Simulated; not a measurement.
# Rb2Ba3In: one candidate structure

Where does Rb2Ba3In go from the start given, LaAl3Pd2 type (P6/mmm, No. 191)?

Method: DFT PBE, scalar-relativistic, plane waves, PAW.

### 1 The system as given

The structure is hexagonal, space group P6/mmm (No. 191). The conventional cell has a = 6.912 Å, b = 6.912 Å, c = 5.304 Å, α = 90.00°, β = 90.00°, γ = 120.00°. Around Rb (site symmetry -6m2) lie 6 Ba at 3.32 Å and 3 In at 3.99 Å and 3 Rb at 3.99 Å. Ba (site symmetry mmm) is surrounded by 4 Rb at 3.32 Å and 4 Ba at 3.46 Å. Around In (site symmetry 6/mmm) lie 6 Rb at 3.99 Å and 12 Ba at 4.36 Å.

Structure file:

```cif
data_structure
_symmetry_space_group_name_H-M 'P6/mmm'
_symmetry_Int_Tables_number 191
_cell_length_a 6.9120
_cell_length_b 6.9120
_cell_length_c 5.3039
_cell_angle_alpha 90.000
_cell_angle_beta 90.000
_cell_angle_gamma 120.000
_cell_volume 219.45
loop_
_atom_site_label
_atom_site_type_symbol
_atom_site_symmetry_multiplicity
_atom_site_Wyckoff_symbol
_atom_site_fract_x
_atom_site_fract_y
_atom_site_fract_z
_atom_site_occupancy
Rb1 Rb 2 c 0.33333 0.66667 0.00000 1
Ba1 Ba 3 g 0.50000 0.00000 0.50000 1
In1 In 1 a 0.00000 0.00000 0.00000 1
```

### 2 A first look at the start

Input file input.yaml:

```yaml
crystal:
  lattice:
    - [6.912001451, 0.0, 0.0]
    - [-3.4560007255, 5.9859688476, 0.0]
    - [0.0, 0.0, 5.3039145971]
  atoms:
    - { symbol: Rb, position: [0.3333333333, 0.6666666667, 0.0] }
    - { symbol: Rb, position: [0.6666666667, 0.3333333333, 0.0] }
    - { symbol: Ba, position: [0.5, 0.0, 0.5] }
    - { symbol: Ba, position: [0.5, 0.5, 0.5] }
    - { symbol: Ba, position: [0.0, 0.5, 0.5] }
    - { symbol: In, position: [0.0, 0.0, 0.0] }
basis:
  ecutwfc: 420
kpoints:
  mp_grid: { grid: [3, 3, 4] }
hamiltonian:
  xc: pbe
scf:
  occupations: { method: gaussian, width: 0.1 }
  lower_state_search: "off"
output:
  forces: true
  stress: true
  eigenvalues: true
```

Started as:

```bash
$ dft run input.yaml --threads 1 --pin off --max-ram 2560MiB --backend cpu --events-out ev --progress --plain --runs-dir out
```

Log (excerpt; [...] marks lines left out):

```text
[...]
SCF converged after 8 iterations
Free energy (F): -29975.419608 eV
[...]
E sigma→0 (E₀):  -29975.399813 eV
Entropy (-TS):   -0.039592 eV (-6.599 meV/atom)
Fermi energy:    9.154732 eV
[...]
--- Forces (eV/Å), atoms counted from 1 ---
  atom   1  Rb     0.00000000     0.00000000     0.00000000
  atom   2  Rb    -0.00000000    -0.00000000     0.00000000
  atom   3  Ba     0.00000000    -0.00000000     0.00000000
  atom   4  Ba    -0.00000000    -0.00000000     0.00000000
  atom   5  Ba     0.00000000    -0.00000000     0.00000000
  atom   6  In     0.00000000     0.00000000     0.00000000
[...]
--- Stress (GPa, compression-positive) ---
        3.794808       0.000000       0.000000
        0.000000       3.794808       0.000000
        0.000000       0.000000      12.302335
  P = ⅓ Tr σ = 6.6307 GPa (66.307 kbar)
--- Band table (eV; the first three rows and the last of 9) ---
[...]
```

It took 4.2 s on 1 thread of Arm Neoverse V2, shared host; peak memory 0.45 GiB.

Read-out: pressure 6.6 GPa, largest force 0.00 eV/Å, gap on this mesh none (metal). Stress or forces are large, so a loose relaxation on a coarse mesh comes first.

### 3 Rough relaxation on the coarse mesh

Changes to input.yaml since step 2:

```diff
@@ -25 +25,6 @@
   eigenvalues: true
+relax:
+  adjacent_minimum: "off"
+  f_tol: 0.04
+  max_steps: 70
+  cell: { stress_tol: 0.4 }
```

Started as:

```bash
$ dft run input.yaml --threads 1 --pin off --max-ram 2560MiB --backend cpu --events-out ev --progress --plain --runs-dir out
```

Log:

```text
Warning: RAYON_NUM_THREADS=1 ignored (pool sized by the plan → 1); use --threads N
Engine: dft, aarch64-unknown-linux-gnu
Pseudopotentials: kind: paw
Pseudopotential: Rb, paw, valence charge 9, recommended cutoff 420 eV (normal), Rb.paw
Pseudopotential: Ba, paw, valence charge 10, recommended cutoff 420 eV (normal), Ba.paw
Pseudopotential: In, paw, valence charge 13, recommended cutoff 420 eV (normal), In.paw
Functional definition: PBE
  parameter kappa = 0.804
  parameter beta = 0.06672455060314922
  exchange = pbe_x(kappa = kappa, mu = beta*pi^2/3)
  correlation = pbe_c(beta = beta)
Crystal: 6 atoms, lattice volume = 219.450 Å³
Basis set: ecut = 420 eV, 4307 PW (Γ), exchange–correlation on 96×96×72 points (8 copies of the dense FFT grid, shifted against one another)
Bands: 37, of which v1, the nominal top of the filled ones, is band 31 counted from 1 (30 counted from 0)
Symmetry: 24 space group operations
Space group: P6/mmm (ITA 191), of the structure as read, at distance tolerance 6.0e-5 Å
k-points: 9 of 36
Non-local potential: Rb, projectors of the file, l = 0: 3, l = 1: 2, l = 2: 2
Non-local potential: Ba, projectors of the file, l = 0: 3, l = 1: 2, l = 2: 2, l = 3: 2
Non-local potential: In, projectors of the file, l = 0: 2, l = 1: 2, l = 2: 2, l = 3: 2
PAW form: soft (Blöchl's): semilocal exchange-correlation on the pseudo side does not see the compensation charge
PAW one-centre angular grid: Rb, 110 points (default); XC on 64 Gauss nodes
PAW one-centre angular grid: Ba, 194 points (default); XC on 64 Gauss nodes
PAW one-centre angular grid: In, 590 points (default); XC on 64 Gauss nodes
Initial density: superposition of atomic densities (neutral atoms: chi_scale 0, normalization atom), corrected by the library's trained network
Initial wavefunctions: pseudopotential atomic-orbital guess
Functional: x = pbe(κ = 0.804, μ = 0.2195149727645171), c = pbe(β = 0.06672455060314922)
SCF iter   1: F=—  HF=-29975.462668 eV  |F-HF|=—  |Δ(HF+E_count)|=         —  Δρ=4.88e-3  dr2=2.47e-1  ethr=1.77e-3  ⟨swp⟩=12.7  Hψ=2262  notcnv=0
preconditioner: auto → Kerker (q_TF=auto, 2.204 Å⁻¹)  [metal: Δε(μ)=0.040 eV  Ē_g=12.024 eV  σ=0.100 eV  W_gap=0.22  n_scr=44 (ndim 8)  ℏωp=17.9 eV  f_vac=0.000  D(μ)=5.96/eV (n_scr^D=44)]
SCF iter   2: F=—  HF=-29975.431050 eV  |F-HF|=—  |Δ(HF+E_count)|=   3.16e-2  Δρ=2.79e-3  dr2=7.69e-2  ethr=4.06e-4  ⟨swp⟩=1.4  Hψ=409  notcnv=0
SCF iter   3: F=—  HF=-29975.419452 eV  |F-HF|=—  |Δ(HF+E_count)|=   1.16e-2  Δρ=6.86e-4  dr2=2.21e-3  ethr=1.26e-4  ⟨swp⟩=2.0  Hψ=372  notcnv=0
SCF iter   4: F=—  HF=-29975.419741 eV  |F-HF|=—  |Δ(HF+E_count)|=   2.89e-4  Δρ=2.94e-4  dr2=1.12e-3  ethr=3.62e-6  ⟨swp⟩=2.3  Hψ=459  notcnv=0
SCF iter   5: F=—  HF=-29975.419621 eV  |F-HF|=—  |Δ(HF+E_count)|=   1.20e-4  Δρ=9.02e-5  dr2=9.07e-5  ethr=1.83e-6  ⟨swp⟩=1.9  Hψ=357  notcnv=0
SCF iter   6: F=—  HF=-29975.419608 eV  |F-HF|=—  |Δ(HF+E_count)|=   1.30e-5  Δρ=2.41e-5  dr2=3.49e-6  ethr=1.49e-7  ⟨swp⟩=2.0  Hψ=379  notcnv=0  defer=2
SCF iter   7: F=—  HF=-29975.419608 eV  |F-HF|=—  |Δ(HF+E_count)|=   1.79e-7  Δρ=1.17e-5  dr2=4.92e-7  ethr=5.72e-9  ⟨swp⟩=2.1  Hψ=509  notcnv=0  defer=2
SCF iter   8: F=-29975.419608 eV  HF=-29975.419608 eV  |F-HF|=2.41e-8  |Δ(HF+E_count)|=   8.50e-8  Δρ=3.35e-6  dr2=7.56e-8  ethr=1.64e-10  ⟨swp⟩=10.3  Hψ=1653  notcnv=0
SCF 1 converged in 8 iterations: F = -29975.419608 eV  dr2 = 7.56e-8
relax step   1: F+E_penalty+E_count = -29975.41960836 eV  Δ(F+E_penalty+E_count) = +0.000e0 eV  max|allowed force component| = 3.238e-16 eV/Å  Δτ_max = 0.0000 Å  P = +6.631 GPa  Ω = 219.450 Å³  (8 SCF iters, dr2 threshold 1.00e-7 eV, accepted)
Crystal: 6 atoms, lattice volume = 235.578 Å³
Basis set: ecut = 420 eV, 4573 PW (Γ), exchange–correlation on 96×96×72 points (8 copies of the dense FFT grid, shifted against one another)
Initial density: handed on by an earlier stage of this run
Initial wavefunctions: those handed on with the density
iter 1 solved again at ethr=5.43e-4 eV; its pass at ethr=3.10e-3 eV (dr2=3.31e-1 eV) is discarded
SCF iter   1: F=—  HF=-29976.322314 eV  |F-HF|=—  |Δ(HF+E_count)|=         —  Δρ=5.01e-3  dr2=3.36e-1  ethr=5.43e-4  ⟨swp⟩=1.0  Hψ=1910  notcnv=0
preconditioner: auto → Kerker (q_TF=auto, 2.178 Å⁻¹)  [metal: Δε(μ)=0.083 eV  Ē_g=12.073 eV  σ=0.100 eV  W_gap=0.40  n_scr=44 (ndim 8)  ℏωp=17.3 eV  f_vac=0.000  D(μ)=3.98/eV (n_scr^D=20)]
SCF iter   2: F=—  HF=-29976.273835 eV  |F-HF|=—  |Δ(HF+E_count)|=   4.85e-2  Δρ=2.80e-3  dr2=1.01e-1  ethr=5.43e-4  ⟨swp⟩=1.3  Hψ=336  notcnv=0
SCF iter   3: F=—  HF=-29976.257012 eV  |F-HF|=—  |Δ(HF+E_count)|=   1.68e-2  Δρ=6.64e-4  dr2=2.93e-3  ethr=1.65e-4  ⟨swp⟩=2.0  Hψ=372  notcnv=0
SCF iter   4: F=—  HF=-29976.256822 eV  |F-HF|=—  |Δ(HF+E_count)|=   1.89e-4  Δρ=2.84e-4  dr2=3.89e-4  ethr=4.81e-6  ⟨swp⟩=2.1  Hψ=665  notcnv=0
SCF iter   5: F=—  HF=-29976.256748 eV  |F-HF|=—  |Δ(HF+E_count)|=   7.42e-5  Δρ=9.68e-5  dr2=1.24e-4  ethr=6.37e-7  ⟨swp⟩=2.0  Hψ=474  notcnv=0
SCF iter   6: F=—  HF=-29976.256729 eV  |F-HF|=—  |Δ(HF+E_count)|=   1.89e-5  Δρ=2.42e-5  dr2=4.71e-6  ethr=2.04e-7  ⟨swp⟩=2.0  Hψ=372  notcnv=0
SCF iter   7: F=—  HF=-29976.256729 eV  |F-HF|=—  |Δ(HF+E_count)|=   9.54e-8  Δρ=8.40e-6  dr2=6.89e-7  ethr=9.84e-10  ⟨swp⟩=10.1  Hψ=1951  notcnv=0
SCF iter   8: F=-29976.256729 eV  HF=-29976.256729 eV  |F-HF|=6.78e-8  |Δ(HF+E_count)|=   2.93e-8  Δρ=2.87e-6  dr2=1.01e-7  ethr=9.84e-10  ⟨swp⟩=4.9  Hψ=1222  notcnv=0
SCF 2 converged in 8 iterations: F = -29976.256729 eV  dr2 = 1.01e-7
relax step   2: F+E_penalty+E_count = -29976.25672915 eV  Δ(F+E_penalty+E_count) = -8.371e-1 eV  max|allowed force component| = 2.899e-16 eV/Å  Δτ_max = 0.0000 Å  P = +4.958 GPa  Ω = 235.578 Å³  energy of the carried Pulay correction = -6.221e-4 eV  (8 SCF iters, dr2 threshold 6.00e-7 eV, accepted)
Crystal: 6 atoms, lattice volume = 253.440 Å³
Basis set: ecut = 420 eV, 4969 PW (Γ), exchange–correlation on 96×96×72 points (8 copies of the dense FFT grid, shifted against one another)
iter 1 solved again at ethr=5.11e-4 eV; its pass at ethr=3.10e-3 eV (dr2=3.12e-1 eV) is discarded
SCF iter   1: F=—  HF=-29976.973001 eV  |F-HF|=—  |Δ(HF+E_count)|=         —  Δρ=4.56e-3  dr2=3.17e-1  ethr=5.11e-4  ⟨swp⟩=2.0  Hψ=2008  notcnv=0
preconditioner: auto → Kerker (q_TF=auto, 2.152 Å⁻¹)  [metal: Δε(μ)=0.091 eV  Ē_g=12.018 eV  σ=0.100 eV  W_gap=0.45  n_scr=44 (ndim 8)  ℏωp=16.7 eV  f_vac=0.000  D(μ)=3.78/eV (n_scr^D=20)]
SCF iter   2: F=—  HF=-29976.927896 eV  |F-HF|=—  |Δ(HF+E_count)|=   4.51e-2  Δρ=2.61e-3  dr2=9.95e-2  ethr=5.11e-4  ⟨swp⟩=1.7  Hψ=401  notcnv=0
SCF iter   3: F=—  HF=-29976.909701 eV  |F-HF|=—  |Δ(HF+E_count)|=   1.82e-2  Δρ=6.29e-4  dr2=2.61e-3  ethr=1.63e-4  ⟨swp⟩=2.0  Hψ=528  notcnv=0
SCF iter   4: F=—  HF=-29976.909497 eV  |F-HF|=—  |Δ(HF+E_count)|=   2.04e-4  Δρ=2.66e-4  dr2=4.23e-4  ethr=4.27e-6  ⟨swp⟩=2.0  Hψ=562  notcnv=0
SCF iter   5: F=—  HF=-29976.909481 eV  |F-HF|=—  |Δ(HF+E_count)|=   1.58e-5  Δρ=8.03e-5  dr2=8.90e-5  ethr=6.93e-7  ⟨swp⟩=2.1  Hψ=544  notcnv=0
SCF iter   6: F=—  HF=-29976.909468 eV  |F-HF|=—  |Δ(HF+E_count)|=   1.35e-5  Δρ=2.14e-5  dr2=4.17e-6  ethr=1.46e-7  ⟨swp⟩=2.0  Hψ=495  notcnv=0
SCF iter   7: F=-29976.909468 eV  HF=-29976.909468 eV  |F-HF|=1.35e-7  |Δ(HF+E_count)|=   6.01e-8  Δρ=7.27e-6  dr2=5.18e-7  ethr=9.84e-10  ⟨swp⟩=10.9  Hψ=2132  notcnv=0
SCF 3 converged in 7 iterations: F = -29976.909468 eV  dr2 = 5.18e-7
relax step   3: F+E_penalty+E_count = -29976.90946756 eV  Δ(F+E_penalty+E_count) = -6.527e-1 eV  max|allowed force component| = 3.701e-17 eV/Å  Δτ_max = 0.0000 Å  P = +3.609 GPa  Ω = 253.440 Å³  energy of the carried Pulay correction = -1.261e-3 eV  (7 SCF iters, dr2 threshold 6.00e-7 eV, accepted)
[... from here on, the SCF cycles and remarks between the steps are left out ...]
relax step   4: F+E_penalty+E_count = -29977.40196524 eV  Δ(F+E_penalty+E_count) = -4.925e-1 eV  max|allowed force component| = 2.190e-16 eV/Å  Δτ_max = 0.0000 Å  P = +2.534 GPa  Ω = 272.920 Å³  energy of the carried Pulay correction = -1.906e-3 eV  (7 SCF iters, dr2 threshold 6.00e-7 eV, accepted)
relax step   5: F+E_penalty+E_count = -29977.75387191 eV  Δ(F+E_penalty+E_count) = -3.519e-1 eV  max|allowed force component| = 6.939e-17 eV/Å  Δτ_max = 0.0000 Å  P = +1.642 GPa  Ω = 293.786 Å³  energy of the carried Pulay correction = -2.544e-3 eV  (8 SCF iters, dr2 threshold 6.00e-7 eV, accepted)
relax step   6: F+E_penalty+E_count = -29977.97625966 eV  Δ(F+E_penalty+E_count) = -2.224e-1 eV  max|allowed force component| = 1.280e-16 eV/Å  Δτ_max = 0.0000 Å  P = +0.971 GPa  Ω = 315.174 Å³  energy of the carried Pulay correction = -3.148e-3 eV  (9 SCF iters, dr2 threshold 6.00e-7 eV, accepted)
relax step   7: F+E_penalty+E_count = -29978.08736108 eV  Δ(F+E_penalty+E_count) = -1.111e-1 eV  max|allowed force component| = 2.220e-16 eV/Å  Δτ_max = 0.0000 Å  P = +0.194 GPa  Ω = 342.979 Å³  energy of the carried Pulay correction = -3.863e-3 eV  (9 SCF iters, dr2 threshold 6.00e-7 eV, accepted)
relax step   8: F+E_penalty+E_count = -29978.25061263 eV  Δ(F+E_penalty+E_count) = -1.633e-1 eV  max|allowed force component| = 2.174e-16 eV/Å  Δτ_max = 0.0000 Å  P = +0.855 GPa  Ω = 342.979 Å³  stress off target by 1.47e0 GPa  SCF on the basis re-selected at this cell (its energy is not comparable with the rows above)  (7 SCF iters)
relax step   9: F+E_penalty+E_count = -29978.39141347 eV  Δ(F+E_penalty+E_count) = -1.408e-1 eV  max|allowed force component| = 7.710e-17 eV/Å  Δτ_max = 0.0000 Å  P = +0.349 GPa  Ω = 380.274 Å³  energy of the carried Pulay correction = -9.363e-4 eV  (8 SCF iters, dr2 threshold 6.00e-7 eV, accepted)
relax step  10: F+E_penalty+E_count = -29978.43434185 eV  Δ(F+E_penalty+E_count) = -4.293e-2 eV  max|allowed force component| = 7.710e-17 eV/Å  Δτ_max = 0.0000 Å  P = +0.079 GPa  Ω = 406.807 Å³  energy of the carried Pulay correction = -1.667e-3 eV  (8 SCF iters, dr2 threshold 6.00e-7 eV, accepted)
relax step  11: F+E_penalty+E_count = -29978.43750027 eV  Δ(F+E_penalty+E_count) = -3.158e-3 eV  max|allowed force component| = 6.939e-17 eV/Å  Δτ_max = 0.0000 Å  P = +0.014 GPa  Ω = 415.301 Å³  energy of the carried Pulay correction = -1.910e-3 eV  (9 SCF iters, accepted)
Basis set: ecut = 420 eV, 8191 PW (Γ), exchange–correlation on 108×108×100 points (8 copies of the dense FFT grid, shifted against one another)
iter 1 solved again at ethr=2.48e-6 eV; its pass at ethr=3.10e-3 eV (dr2=1.52e-3 eV) is discarded
SCF iter   1: F=—  HF=-29978.438950 eV  |F-HF|=—  |Δ(HF+E_count)|=         —  Δρ=6.44e-5  dr2=3.07e-6  ethr=2.48e-6  ⟨swp⟩=4.4  Hψ=2758  notcnv=0
eigensolver tolerance schedule: the retry pair's looser diagonalisation over-reported the residual by 493.32 of it (diagonalisation noise at 0.65 of the residual, at the tolerance the schedule requests for it); recorded, not acted on — ethr = c·dr2/N_el stays at c = 1.0e-1
preconditioner: auto → Kerker (q_TF=auto, 1.982 Å⁻¹)  [metal: Δε(μ)=0.006 eV  Ē_g=1.914 eV  σ=0.100 eV  W_gap=0.04  n_scr=58 (ndim 8)  ℏωp=6.0 eV  f_vac=0.000  D(μ)=16.03/eV (n_scr^D=132)]
SCF iter   2: F=—  HF=-29978.438957 eV  |F-HF|=—  |Δ(HF+E_count)|=   6.91e-6  Δρ=3.02e-5  dr2=5.97e-7  ethr=5.03e-9  ⟨swp⟩=2.8  Hψ=664  notcnv=0
SCF iter   3: F=—  HF=-29978.438961 eV  |F-HF|=—  |Δ(HF+E_count)|=   4.48e-6  Δρ=7.72e-6  dr2=5.35e-8  ethr=9.79e-10  ⟨swp⟩=2.0  Hψ=548  notcnv=0
SCF iter   4: F=-29978.438961 eV  HF=-29978.438961 eV  |F-HF|=6.44e-10  |Δ(HF+E_count)|=   2.61e-7  Δρ=4.73e-7  dr2=2.83e-9  ethr=6.30e-12  ⟨swp⟩=7.3  Hψ=1894  notcnv=0
SCF 12 converged in 4 iterations: F = -29978.438961 eV  dr2 = 2.83e-9
relax step  12: F+E_penalty+E_count = -29978.43896137 eV  Δ(F+E_penalty+E_count) = -1.461e-3 eV  max|allowed force component| = 7.247e-17 eV/Å  Δτ_max = 0.0000 Å  P = +0.015 GPa  Ω = 415.301 Å³  stress off target by 4.08e-2 GPa  SCF on the basis re-selected at this cell (its energy is not comparable with the rows above)  (4 SCF iters)
basis re-selected at this cell: Δ(F+E_penalty+E_count) = -1.461e-3 eV, ΔP = +0.001 GPa vs the last step (what re-selecting the basis moved, of the pressure what is left beyond the Pulay correction that the steps carried, after the strain that the cell walked since its last selection, with what the two solves' SCF thresholds leave and, on support functions, any second-order correction that the steps lacked; it is no measure of the basis error at this ecutwfc). The dense FFT grid was sized anew with the basis: this SCF ran on 54×54×50 points, the steps before it on 54×54×48, so part of this shift can come from that change (see relax.cell in the input reference). This SCF's stress stands 4.08e-2 GPa from its target on what of the cell is left free (relax.cell.stress_tol is 4.00e-1 GPa) and its largest allowed force component is 7.25e-17 eV/Å (relax.f_tol is 4.00e-2 eV/Å): within both
SCF converged after 4 iterations
Free energy (F): -29978.438961 eV
Harris-Foulkes:  -29978.438961 eV  (|F-HF|=6.44e-10)
Internal energy: -29978.358835 eV  (E = F + TS)
E sigma→0 (E₀):  -29978.398898 eV
Entropy (-TS):   -0.080126 eV (-13.354 meV/atom)
Fermi energy:    3.850611 eV
--- Per-component energies (eV) ---
  E_band       = -621.439060
  E_kinetic    = 1120.793871
  E_local      = -4286.528381  (includes V_loc(G=0)·N_el)
  E_nonlocal   = 884.941792
  E_hartree    = 1453.204315
  E_xc         = -972.462491
  E_vxc        = -768.786252  (∫ρ·V_xc dr)
  E_paw        = -25064.567659  (= ΣΔE_a)
  E_vpaw       = -478.268140  (= ΣTr[D̂ρ^β])
  E_aug_tail   = 0.000019  (compensation charges beyond the density's cutoff)
  E_ewald      = -3113.740301
  E_smearing   = -0.080126  (= −TS)
  E_closure    = -0.000000  (closes the sum)
  Σ components = -29978.438961   (vs F -29978.438961, Δ=0.00e0)
--- Forces (eV/Å), atoms counted from 1 ---
  atom   1  Rb     0.00000000     0.00000000     0.00000000
  atom   2  Rb    -0.00000000    -0.00000000    -0.00000000
  atom   3  Ba     0.00000000     0.00000000     0.00000000
  atom   4  Ba     0.00000000    -0.00000000     0.00000000
  atom   5  Ba     0.00000000     0.00000000     0.00000000
  atom   6  In     0.00000000    -0.00000000     0.00000000
  max |Σ_I F_I| component: 9.25e-18 eV/Å
--- Stress (GPa, compression-positive) ---
        0.001693      -0.000000       0.000000
       -0.000000       0.001693       0.000000
        0.000000       0.000000       0.040786
  P = ⅓ Tr σ = 0.0147 GPa (0.147 kbar)
--- Band table (eV; the first three rows and the last of 9) ---
  k-point 0: bands = ["-25.4325", "-25.3580", "-25.3580", "-24.4062", "-24.3998", "-11.0065", "-10.8025", "-10.8025", "-10.7149", "-10.7124", "-10.7124", "-10.7111", "-10.7111", "-10.6771", "-10.5512", "-10.5512", "-10.4196", "-10.2038", "-10.2038", "-8.5523", "-8.5523", "-8.5358", "-8.5315", "-8.4691", "-8.4691", "-0.6519", "1.9270", "3.6307", "3.8059", "3.8298", "3.8673", "3.8673", "4.0839", "4.0839", "4.2729", "4.4930", "4.4930"]
  k-point 1: bands = ["-25.4324", "-25.3580", "-25.3580", "-24.4063", "-24.3997", "-11.0092", "-10.8025", "-10.8025", "-10.7149", "-10.7122", "-10.7122", "-10.7111", "-10.7111", "-10.6706", "-10.5530", "-10.5530", "-10.4196", "-10.2036", "-10.2036", "-8.5489", "-8.5489", "-8.5444", "-8.5293", "-8.4699", "-8.4699", "-0.6208", "1.9899", "3.3578", "3.4982", "3.7883", "3.8367", "3.8367", "3.8493", "3.8493", "4.7389", "4.9974", "4.9974"]
  k-point 2: bands = ["-25.4324", "-25.3580", "-25.3580", "-24.4064", "-24.3997", "-11.0119", "-10.8025", "-10.8025", "-10.7149", "-10.7120", "-10.7120", "-10.7112", "-10.7112", "-10.6641", "-10.5548", "-10.5548", "-10.4196", "-10.2035", "-10.2035", "-8.5574", "-8.5455", "-8.5455", "-8.5227", "-8.4707", "-8.4707", "-0.5889", "2.0357", "3.2355", "3.2844", "3.7100", "3.7100", "3.8313", "3.8313", "3.8601", "4.7622", "5.1792", "5.1792"]
  k-point 8: bands = ["-25.3954", "-25.3954", "-25.3580", "-24.4031", "-24.4031", "-10.7304", "-10.7304", "-10.7279", "-10.7149", "-10.7124", "-10.7124", "-10.7109", "-10.7109", "-10.6100", "-10.6100", "-10.5552", "-10.5116", "-10.5116", "-10.2907", "-8.5563", "-8.5387", "-8.5387", "-8.5087", "-8.5087", "-8.4605", "-0.5417", "3.2736", "3.2736", "3.3470", "3.3470", "3.4067", "4.3218", "4.3218", "4.6241", "4.7084", "4.7084", "4.7523"]
--- Relaxed structure (10 steps of the walk, 10 accepted, 2 SCFs on fresh bases) ---
  F+E_penalty+E_count = -29978.43896137 eV   max|allowed force component| = 7.247e-17 eV/Å   (the final SCF, on the basis selected at the relaxed cell)
  cell:  # Å, volume = 415.3006 Å³
    - [8.011931880606806, 1.592275527667041e-32, 5.885293238521369e-34]
    - [-4.005965940303403, 6.9385365419959255, 7.250980287299899e-34]
    - [4.516071493501988e-34, 4.516071493501985e-34, 7.470633749051633]
  atoms:
    - { symbol: Rb, position: [0.33333333333333337, 0.6666666666666669, 1.0691058840368783e-50] }
    - { symbol: Rb, position: [0.6666666666666667, 0.3333333333333333, -1.0691058840368783e-50] }
    - { symbol: Ba, position: [0.5, -7.984867420343328e-35, 0.5] }
    - { symbol: Ba, position: [0.5, 0.5, 0.5] }
    - { symbol: Ba, position: [-4.4455112026086286e-35, 0.5, 0.5] }
    - { symbol: In, position: [-3.920834336734139e-34, -5.521540010499746e-35, 8.236092143148846e-84] }
```

Wall time 69 s (1 thread of Arm Neoverse V2, shared host); peak memory 0.6 GiB.

Step by step:

```csv
step,energy from step 1 (eV/cell),largest force component (eV/Å),pressure (GPa),volume (Å³)
1,0.0000,0.0000,6.63,219.45
2,-0.8371,0.0000,4.96,235.58
3,-1.4899,0.0000,3.61,253.44
4,-1.9824,0.0000,2.53,272.92
5,-2.3343,0.0000,1.64,293.79
6,-2.5567,0.0000,0.97,315.17
7,-2.6678,0.0000,0.19,342.98
8,-2.8310,0.0000,0.85,342.98
9,-2.9718,0.0000,0.35,380.27
10,-3.0147,0.0000,0.08,406.81
11,-3.0179,0.0000,0.01,415.30
12,-3.0194,0.0000,0.01,415.30
```

Step 1 is the start. Steps 8, 12 each repeat the geometry before them on a plane-wave basis chosen anew, so the energy can jump there without any move.

|  | before | after | change |
| --- | --- | --- | --- |
| a (Å) | 6.912 | 8.012 | +15.9 % |
| b (Å) | 6.912 | 8.012 | +15.9 % |
| c (Å) | 5.304 | 7.471 | +40.9 % |
| volume (Å³/atom) | 36.57 | 69.22 | +89.2 % |
| shortest distance (Å) | 3.319 | 4.006 | +20.7 % |
| space group (0.01 Å) | P6/mmm | P6/mmm | same |

Forces and stress were held to the start's 24 operations: a distortion of lower symmetry was not tested.

(Part 1 of 2 ends here.)
